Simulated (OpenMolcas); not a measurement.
# C6H5Cl (chlorobenzene): MP2/pcseg-0

Aim: the energy change on altering one bond length of C6H5Cl (chlorobenzene) at MP2/pcseg-0, from 2 runs. 

Program for the calculation: OpenMolcas 26.06.

### 1 The system as given

The species is C6H5Cl (12 atoms), meant as a singlet with charge 0. SMILES: `Clc1ccccc1`. Geometry: relaxed at GFN2-xTB.

Bond lengths: Cl1–C2 1.732 Å, C2–C3 1.385 Å, C3–C4 1.384 Å, C4–C5 1.385 Å, C5–C6 1.385 Å, C2–C7 1.385 Å, C6–C7 1.384 Å, C3–H8 1.079 Å, C4–H9 1.080 Å, C5–H10 1.080 Å, C6–H11 1.080 Å, C7–H12 1.079 Å. Some angles: Cl1–C2–C3 119.5°, Cl1–C2–C7 119.5°, C3–C2–C7 121.1°, C2–C3–C4 119.2°, C3–C4–C5 120.3°, C4–C5–C6 119.9°, C5–C6–C7 120.3°, C2–C7–C6 119.2°, C2–C3–H8 120.1°, C4–C3–H8 120.7°.

### 2 A single-point energy at MP2/pcseg-0

The input, job.input:

```
* C6H5Cl MP2

&GATEWAY
  BasLib
  $CurrDir
  Coord
  12
  bohr
  Cl    -0.18723406    -5.73775653    -0.53798613
  C     -0.08157948    -2.48111592    -0.23281426
  C     -1.65728981    -1.29707022     1.48950103
  C     -1.56242556     1.30644326     1.72377038
  C      0.08823131     2.70676811     0.25350676
  C      1.65426625     1.49983783    -1.46090947
  C      1.57880949    -1.10229615    -1.71473749
  H     -2.93801390    -2.40010336     2.62911927
  H     -2.78659014     2.24098842     3.06262244
  H      0.15473078     4.73680640     0.44325416
  H      2.94464684     2.58486188    -2.60988185
  H      2.79242940    -2.05736373    -3.04546373
  Basis
  pcseg-0
  Group
  NoSym

&SEWARD

&SCF
  PrOrbitals
  0

&MBPT2
  Frozen
  11
```

The basis set pcseg-0 is read from a file made from the Basis Set Exchange's data (not shown).

Run with:

```console
$ export MOLCAS_MEM=1860
$ pymolcas job.input > job.log
```

What it wrote, shortened:

```text
--- Start Module: gateway ---
[...]
--- Stop Module: gateway /rc=_RC_ALL_IS_WELL_ ---
[...]
      Basis functions           77
[...]
--- Start Module: scf ---
[...]
       Convergence after  12 Iterations
[...]
::    Total SCF energy                               -688.4042562335
[...]
      Total spin, S                                     0.0000000000
[...]
      Total electronic charge=   58.000000
      Total            charge=   -0.000000
[...]
      Dipole Moment (debye):
      Origin of the operator (angstrom)=   -0.0290   -0.8878   -0.0833
                   X=  7.7325E-02               Y=  2.3570E+00               Z=  2.2170E-01           Total=  2.3686E+00
      Quadrupole Moment (debye*angstrom):
[...]
--- Stop Module: scf /rc=_RC_ALL_IS_WELL_ ---
[...]
--- Start Module: mbpt2 ---
[...]
WARNING!
Default frozen orbitals as non valence orbitals is overwritten by user input.
Default values:  11
[...]
       Reference weight ( Cref**2 )         =        0.80903
::    Total MBPT2 energy                             -688.9736633912
[...]
      Total MBPT2 calculations                           0.21      0.24
--- Stop Module: mbpt2 /rc=_RC_ALL_IS_WELL_ ---
[...]
```

It took 4.2 s on 1 thread of Arm Neoverse V2, shared host; peak memory 0.43 GiB.

### 3 The distorted shape

The input, job.input:

```
* C6H5Cl MP2
>>> EXPORT MOLCAS_PRINT=2
&GATEWAY
BasLib
$CurrDir
Coord
12
bohr
Cl    -0.30864708    -5.64221009    -0.40485681
C     -0.20299249    -2.38556947    -0.09968494
C     -1.77870283    -1.20152377     1.62263034
C     -1.68383857     1.40198970     1.85689969
C     -0.03318170     2.80231455     0.38663608
C      1.53285324     1.59538427    -1.32778016
C      1.45739647    -1.00674970    -1.58160817
H     -3.05942691    -2.30455691     2.76224858
H     -2.90800316     2.33653486     3.19575175
H      0.03331776     4.83235284     0.57638348
H      2.82323382     2.68040832    -2.47675254
H      2.79242940    -2.05736373    -3.04546373
Basis
pcseg-0
Group
NoSym
&SEWARD
&SCF
PrOrbitals
0
&MBPT2
Frozen
11
```

The basis set pcseg-0 is read from a file made from the Basis Set Exchange's data (not shown).

Run with:

```console
$ export MOLCAS_MEM=1860
$ pymolcas job.input > job.log
```

What it wrote, shortened:

```text
--- Start Module: gateway ---
[...]
--- Stop Module: gateway /rc=_RC_ALL_IS_WELL_ ---
[...]
      Basis functions           77
[...]
--- Start Module: scf ---
[...]
       Convergence after  12 Iterations
[...]
::    Total SCF energy                               -688.3970751692
[...]
      Total spin, S                                     0.0000000000
[...]
      Total electronic charge=   58.000000
      Total            charge=   -0.000000
[...]
      Dipole Moment (debye):
      Origin of the operator (angstrom)=   -0.0927   -0.8377   -0.0135
                   X=  7.1045E-02               Y=  2.3609E+00               Z=  2.2848E-01           Total=  2.3730E+00
      Quadrupole Moment (debye*angstrom):
[...]
--- Stop Module: scf /rc=_RC_ALL_IS_WELL_ ---
[...]
--- Start Module: mbpt2 ---
[...]
WARNING!
Default frozen orbitals as non valence orbitals is overwritten by user input.
Default values:  11
[...]
       Reference weight ( Cref**2 )         =        0.80765
::    Total MBPT2 energy                             -688.9690024447
[...]
      Total MBPT2 calculations                           0.20      0.23
--- Stop Module: mbpt2 /rc=_RC_ALL_IS_WELL_ ---
[...]
```

Wall time 4.2 s (1 thread of Arm Neoverse V2, shared host); peak memory 0.43 GiB.

### 4 Results

Level: MP2/pcseg-0, 11 core orbitals frozen.

| quantity | value |
| --- | --- |
| first shape: total energy | -688.97366 Eh |
| first shape: dipole moment (mean-field density) | 2.37 D |
| first shape: HOMO energy (Hartree–Fock orbitals) | -9.50 eV |
| first shape: LUMO energy (Hartree–Fock orbitals) | 3.25 eV |
| first shape: HOMO–LUMO gap (Hartree–Fock orbitals) | 12.75 eV |
| first shape: correlation energy (11 core orbitals frozen) | -569.4 mEh |
| distorted shape: total energy | -688.96900 Eh |
| distorted shape: dipole moment (mean-field density) | 2.37 D |
| distorted shape: HOMO energy (Hartree–Fock orbitals) | -9.51 eV |
| distorted shape: LUMO energy (Hartree–Fock orbitals) | 3.24 eV |
| distorted shape: HOMO–LUMO gap (Hartree–Fock orbitals) | 12.75 eV |
| distorted shape: correlation energy (11 core orbitals frozen) | -571.9 mEh |
| energy change with the C7–H12 bond stretched from 1.079 to 1.187 Å | 0.127 eV |

**Reading.** With the C7–H12 bond stretched from 1.079 to 1.187 Å the energy rises by 0.13 eV (2.9 kcal/mol). The first shape isn't relaxed at this level, so the change isn't measured from a minimum. Mulliken charges (first shape) of the mean-field density run from -0.32 on C2 to +0.27 on H8; they depend strongly on the basis.
